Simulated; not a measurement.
# As2S: what a guessed cell relaxes into, part 2 of 3

The task: take a trial cell of As2S to zero force and stress.

DFT PBE, scalar-relativistic, plane waves, PAW. The steps go on from the part before.

## Step 4: Another rough relaxation

The end of the coarse run is made exact in the group found at a tolerance of 0.06 Å and reduced to its primitive cell.

input.yaml

```yaml
crystal:
  lattice:
    - [0.0, 3.1389521269, 3.1389521269]
    - [3.1389521269, 0.0, 3.1389521269]
    - [3.1389521269, 3.1389521269, 0.0]
  atoms:
    - { symbol: As, position: [0.25, 0.25, 0.25] }
    - { symbol: As, position: [0.75, 0.75, 0.75] }
    - { symbol: S, position: [0.0, 0.0, 0.0] }
basis:
  ecutwfc: 420
kpoints:
  mp_grid: { grid: [6, 6, 6] }
hamiltonian:
  xc: pbe
scf:
  occupations: { method: gaussian, width: 0.1 }
  lower_state_search: "off"
output:
  forces: true
  stress: true
  eigenvalues: true
relax:
  adjacent_minimum: "off"
  f_tol: 0.04
  max_steps: 70
  cell: { stress_tol: 0.4 }
```

Started as:

```console
> dft run input.yaml --threads 1 --pin off --max-ram 2560MiB --backend cpu --events-out ev --progress --plain --runs-dir out
```

Output:

```text
Warning: RAYON_NUM_THREADS=1 ignored (pool sized by the plan → 1); use --threads N
Engine: dft, x86_64-unknown-linux-gnu
Pseudopotentials: kind: paw
Pseudopotential: As, paw, valence charge 15, recommended cutoff 420 eV (normal), As.paw
Pseudopotential: S, paw, valence charge 6, recommended cutoff 420 eV (normal), S.paw
Functional definition: PBE
  parameter kappa = 0.804
  parameter beta = 0.06672455060314922
  exchange = pbe_x(kappa = kappa, mu = beta*pi^2/3)
  correlation = pbe_c(beta = beta)
Crystal: 3 atoms, lattice volume = 61.856 Å³
Basis set: ecut = 420 eV, 1243 PW (Γ), exchange–correlation on 60×60×60 points (8 copies of the dense FFT grid, shifted against one another)
Bands: 22, of which v1, the nominal top of the filled ones, is band 18 counted from 1 (17 counted from 0)
Symmetry: 48 space group operations
Space group: Fm-3m (ITA 225), of the structure as read, at distance tolerance 4.0e-5 Å
k-points: 16 of 216
Non-local potential: As, projectors of the file, l = 0: 2, l = 1: 2, l = 2: 3, l = 3: 1
Non-local potential: S, projectors of the file, l = 0: 2, l = 1: 2, l = 2: 2
PAW form: soft (Blöchl's): semilocal exchange-correlation on the pseudo side does not see the compensation charge
PAW one-centre angular grid: As, 590 points (default); XC on 64 Gauss nodes
PAW one-centre angular grid: S, 110 points (default); XC on 64 Gauss nodes
Initial density: superposition of atomic densities (neutral atoms: chi_scale 0, normalization atom), corrected by the library's trained network
Initial wavefunctions: pseudopotential atomic-orbital guess
Functional: x = pbe(κ = 0.804, μ = 0.2195149727645171), c = pbe(β = 0.06672455060314922)
SCF iter   1: F=—  HF=-10612.087241 eV  |F-HF|=—  |Δ(HF+E_count)|=         —  Δρ=5.85e-3  dr2=4.03e-2  ethr=1.77e-3  ⟨swp⟩=5.2  Hψ=1536  notcnv=0
preconditioner: auto → LDOS  [metal: Δε(μ)=0.073 eV  Ē_g=8.369 eV  σ=0.100 eV  W_gap=0.38  n_scr=14 (ndim 8)  ℏωp=18.9 eV  f_vac=0.028  D(μ)=2.79/eV (n_scr^D=26)  β→1.0]
SCF iter   2: F=—  HF=-10612.079044 eV  |F-HF|=—  |Δ(HF+E_count)|=   8.20e-3  Δρ=8.89e-4  dr2=5.90e-4  ethr=1.12e-4  ⟨swp⟩=1.1  Hψ=481  notcnv=0
SCF iter   3: F=—  HF=-10612.079104 eV  |F-HF|=—  |Δ(HF+E_count)|=   5.90e-5  Δρ=3.33e-4  dr2=1.52e-4  ethr=1.64e-6  ⟨swp⟩=3.0  Hψ=656  notcnv=0
SCF iter   4: F=—  HF=-10612.079073 eV  |F-HF|=—  |Δ(HF+E_count)|=   3.07e-5  Δρ=7.74e-5  dr2=6.14e-6  ethr=4.22e-7  ⟨swp⟩=2.0  Hψ=639  notcnv=0
SCF iter   5: F=—  HF=-10612.079028 eV  |F-HF|=—  |Δ(HF+E_count)|=   4.49e-5  Δρ=3.19e-5  dr2=1.20e-6  ethr=1.71e-8  ⟨swp⟩=2.0  Hψ=642  notcnv=0
SCF iter   6: F=-10612.079028 eV  HF=-10612.079028 eV  |F-HF|=3.17e-8  |Δ(HF+E_count)|=   5.09e-7  Δρ=6.98e-6  dr2=5.45e-8  ethr=2.78e-10  ⟨swp⟩=3.4  Hψ=1266  notcnv=0
SCF 1 converged in 6 iterations: F = -10612.079028 eV  dr2 = 5.45e-8
relax step   1: F+E_penalty+E_count = -10612.07902845 eV  Δ(F+E_penalty+E_count) = +0.000e0 eV  max|allowed force component| = 6.939e-18 eV/Å  Δτ_max = 0.0000 Å  P = +1.265 GPa  Ω = 61.856 Å³  (6 SCF iters, dr2 threshold 1.00e-7 eV, accepted)
Crystal: 3 atoms, lattice volume = 63.441 Å³
Initial density: handed on by an earlier stage of this run
Initial wavefunctions: those handed on with the density
iter 1 solved again at ethr=3.00e-7 eV; its pass at ethr=3.10e-3 eV (dr2=1.08e-4 eV) is discarded
SCF iter   1: F=—  HF=-10612.083363 eV  |F-HF|=—  |Δ(HF+E_count)|=         —  Δρ=3.63e-4  dr2=1.01e-4  ethr=3.00e-7  ⟨swp⟩=2.5  Hψ=2059  notcnv=0
preconditioner: auto → LDOS  [insulator: Δε(μ)=0.106 eV  Ē_g=8.250 eV  σ=0.100 eV  W_gap=0.54  n_scr=14 (ndim 8)  ℏωp=18.6 eV  f_vac=0.029  D(μ)=2.72/eV (n_scr^D=14)  ε∞_Penn≈6.1  β→1.0]
SCF iter   2: F=—  HF=-10612.083324 eV  |F-HF|=—  |Δ(HF+E_count)|=   3.91e-5  Δρ=1.02e-4  dr2=7.10e-6  ethr=2.80e-7  ⟨swp⟩=2.0  Hψ=640  notcnv=0
SCF iter   3: F=—  HF=-10612.083328 eV  |F-HF|=—  |Δ(HF+E_count)|=   3.95e-6  Δρ=5.63e-5  dr2=3.34e-6  ethr=1.97e-8  ⟨swp⟩=2.0  Hψ=644  notcnv=0
SCF iter   4: F=-10612.083323 eV  HF=-10612.083323 eV  |F-HF|=1.46e-7  |Δ(HF+E_count)|=   5.35e-6  Δρ=1.77e-5  dr2=2.63e-7  ethr=8.33e-10  ⟨swp⟩=3.2  Hψ=1492  notcnv=0
SCF 2 converged in 4 iterations: F = -10612.083323 eV  dr2 = 2.63e-7
relax step   2: F+E_penalty+E_count = -10612.08332279 eV  Δ(F+E_penalty+E_count) = -4.294e-3 eV  max|allowed force component| = 2.718e-17 eV/Å  Δτ_max = 0.0000 Å  P = -0.330 GPa  Ω = 63.441 Å³  energy of the carried Pulay correction = -1.902e-4 eV  (4 SCF iters, dr2 threshold 3.00e-7 eV, accepted)
Initial wavefunctions: pseudopotential atomic-orbital guess (no wavefunctions were taken with the density)
iter 1 solved again at ethr=5.00e-9 eV; its pass at ethr=3.10e-3 eV (dr2=1.80e-6 eV) is discarded
SCF iter   1: F=—  HF=-10612.083553 eV  |F-HF|=—  |Δ(HF+E_count)|=         —  Δρ=2.30e-5  dr2=2.94e-7  ethr=5.00e-9  ⟨swp⟩=4.4  Hψ=2699  notcnv=0
preconditioner: auto → LDOS  [insulator: Δε(μ)=0.107 eV  Ē_g=8.251 eV  σ=0.100 eV  W_gap=0.55  n_scr=14 (ndim 8)  ℏωp=18.6 eV  f_vac=0.029  D(μ)=2.71/eV (n_scr^D=14)  ε∞_Penn≈6.1  β→1.0]
SCF iter   2: F=—  HF=-10612.083517 eV  |F-HF|=—  |Δ(HF+E_count)|=   3.63e-5  Δρ=8.41e-6  dr2=6.99e-8  ethr=8.17e-10  ⟨swp⟩=2.1  Hψ=643  notcnv=0
SCF iter   3: F=—  HF=-10612.083517 eV  |F-HF|=—  |Δ(HF+E_count)|=   4.84e-8  Δρ=4.65e-6  dr2=3.15e-8  ethr=1.94e-10  ⟨swp⟩=2.0  Hψ=642  notcnv=0
SCF iter   4: F=—  HF=-10612.083517 eV  |F-HF|=—  |Δ(HF+E_count)|=   5.96e-9  Δρ=2.12e-6  dr2=5.01e-9  ethr=8.75e-11  ⟨swp⟩=2.0  Hψ=640  notcnv=0
SCF iter   5: F=-10612.083517 eV  HF=-10612.083517 eV  |F-HF|=1.15e-10  |Δ(HF+E_count)|=   2.69e-9  Δρ=4.20e-7  dr2=2.05e-10  ethr=5.33e-12  ⟨swp⟩=4.1  Hψ=1134  notcnv=0
SCF 3 converged in 5 iterations: F = -10612.083517 eV  dr2 = 2.05e-10
relax step   3: F+E_penalty+E_count = -10612.08351695 eV  Δ(F+E_penalty+E_count) = -1.942e-4 eV  max|allowed force component| = 1.696e-17 eV/Å  Δτ_max = 0.0000 Å  P = -0.329 GPa  Ω = 63.441 Å³  stress off target by 3.29e-1 GPa  SCF on the basis re-selected at this cell (its energy is not comparable with the rows above)  (5 SCF iters)
basis re-selected at this cell: Δ(F+E_penalty+E_count) = -1.942e-4 eV, ΔP = +0.002 GPa vs the last step (what re-selecting the basis moved, of the pressure what is left beyond the Pulay correction that the steps carried, after the strain that the cell walked since its last selection, with what the two solves' SCF thresholds leave and, on support functions, any second-order correction that the steps lacked; it is no measure of the basis error at this ecutwfc). This SCF's stress stands 3.29e-1 GPa from its target on what of the cell is left free (relax.cell.stress_tol is 4.00e-1 GPa) and its largest allowed force component is 1.70e-17 eV/Å (relax.f_tol is 4.00e-2 eV/Å): within both
SCF converged after 5 iterations
Free energy (F): -10612.083517 eV
Harris-Foulkes:  -10612.083517 eV  (|F-HF|=1.15e-10)
Internal energy: -10612.069967 eV  (E = F + TS)
E sigma→0 (E₀):  -10612.076742 eV
Entropy (-TS):   -0.013550 eV (-4.517 meV/atom)
Fermi energy:    9.396734 eV
--- Per-component energies (eV) ---
  E_band       = -491.808727
  E_kinetic    = 306.867138
  E_local      = -3623.207443  (includes V_loc(G=0)·N_el)
  E_nonlocal   = -1313.072906
  E_hartree    = 1958.483647
  E_xc         = -253.662068
  E_vxc        = -243.269574  (∫ρ·V_xc dr)
  E_paw        = -4267.483694  (= ΣΔE_a)
  E_vpaw       = 463.906515  (= ΣTr[D̂ρ^β])
  E_aug_tail   = 0.000018  (compensation charges beyond the density's cutoff)
  E_ewald      = -3419.994659
  E_smearing   = -0.013550  (= −TS)
  E_closure    = -0.000000  (closes the sum)
  Σ components = -10612.083517   (vs F -10612.083517, Δ=0.00e0)
--- Forces (eV/Å), atoms counted from 1 ---
  atom   1  As    -0.00000000    -0.00000000    -0.00000000
  atom   2  As     0.00000000     0.00000000     0.00000000
  atom   3  S      0.00000000    -0.00000000    -0.00000000
  max |Σ_I F_I| component: 1.39e-17 eV/Å
--- Stress (GPa, compression-positive) ---
       -0.328887      -0.000000      -0.000000
       -0.000000      -0.328887      -0.000000
       -0.000000      -0.000000      -0.328887
  P = ⅓ Tr σ = -0.3289 GPa (-3.289 kbar)
--- Band table (eV; the first three rows and the last of 16) ---
  k-point 0: bands = ["-26.9192", "-26.9192", "-26.9112", "-26.9112", "-26.9112", "-26.9008", "-26.9008", "-26.9008", "-26.8905", "-26.8905", "-6.3374", "0.3641", "1.0353", "5.2144", "5.2144", "5.2144", "6.6088", "6.6088", "6.6088", "11.5816", "11.5816", "11.5816"]
  k-point 1: bands = ["-26.9173", "-26.9173", "-26.9105", "-26.9104", "-26.9104", "-26.9015", "-26.9015", "-26.9015", "-26.8924", "-26.8924", "-6.1188", "-0.1543", "0.5718", "4.8544", "4.8544", "5.1025", "7.0821", "7.0821", "8.1901", "11.1048", "11.1048", "11.1903"]
  k-point 2: bands = ["-26.9120", "-26.9120", "-26.9086", "-26.9084", "-26.9084", "-26.9033", "-26.9032", "-26.9032", "-26.8976", "-26.8976", "-5.5468", "-1.4401", "-0.0094", "4.4385", "4.4385", "5.9183", "7.5209", "7.5209", "9.7132", "11.1195", "11.1195", "11.2003"]
  k-point 15: bands = ["-26.9153", "-26.9107", "-26.9105", "-26.9074", "-26.9057", "-26.9054", "-26.9041", "-26.9016", "-26.8991", "-26.8941", "-4.5396", "-2.2213", "-1.3134", "2.8348", "4.4579", "6.9367", "6.9729", "9.8638", "11.2208", "11.2869", "11.5301", "12.4515"]
--- Relaxed structure (2 steps of the walk, 2 accepted, 1 SCFs on fresh bases) ---
  F+E_penalty+E_count = -10612.08351695 eV   max|allowed force component| = 1.696e-17 eV/Å   (the final SCF, on the basis selected at the relaxed cell)
  cell:  # Å, volume = 63.4407 Å³
    - [2.2929174148030154e-34, 3.1655267081551366, 3.1655267081551366]
    - [3.1655267081551366, -7.643058049343386e-35, 3.1655267081551366]
    - [3.1655267081551366, 3.1655267081551366, 2.0381488131582358e-34]
  atoms:
    - { symbol: As, position: [0.25, 0.25, 0.25] }
    - { symbol: As, position: [0.7500000000000001, 0.7500000000000001, 0.7500000000000001] }
    - { symbol: S, position: [7.567218301043121e-34, -7.15817947395971e-34, -4.840292787153709e-34] }
```

Run time: 1.4 s. Hardware: 1 thread of AMD EPYC 9R45 (Zen 5), shared host; peak memory 0.36 GiB.

Relaxation path:

| step | E - E(step 1) (eV/cell) | largest force component (eV/Å) | pressure (GPa) | volume (Å³) |
| --- | --- | --- | --- | --- |
| 1 | 0.0000 | 0.0000 | 1.27 | 61.86 |
| 2 | -0.0043 | 0.0000 | -0.33 | 63.44 |
| 3 | -0.0045 | 0.0000 | -0.33 | 63.44 |

Step 1 is the start. Step 3 repeats the geometry before it on a plane-wave basis chosen anew for that cell, so its energy need not be comparable with the rows above.

Lengths and angles in the start's conventional setting:

|  | before | after | change |
| --- | --- | --- | --- |
| a (Å) | 6.278 | 6.331 | +0.8 % |
| b (Å) | 6.278 | 6.331 | +0.8 % |
| c (Å) | 6.278 | 6.331 | +0.8 % |
| volume (Å³/atom) | 20.62 | 21.15 | +2.6 % |
| shortest distance (Å) | 2.718 | 2.741 | +0.8 % |
| space group (0.01 Å) | Fm-3m | Fm-3m | same |

The run keeps the 48 symmetry operations of the start, so it could not have lowered the symmetry.

(Continued in part 3 of 3.)
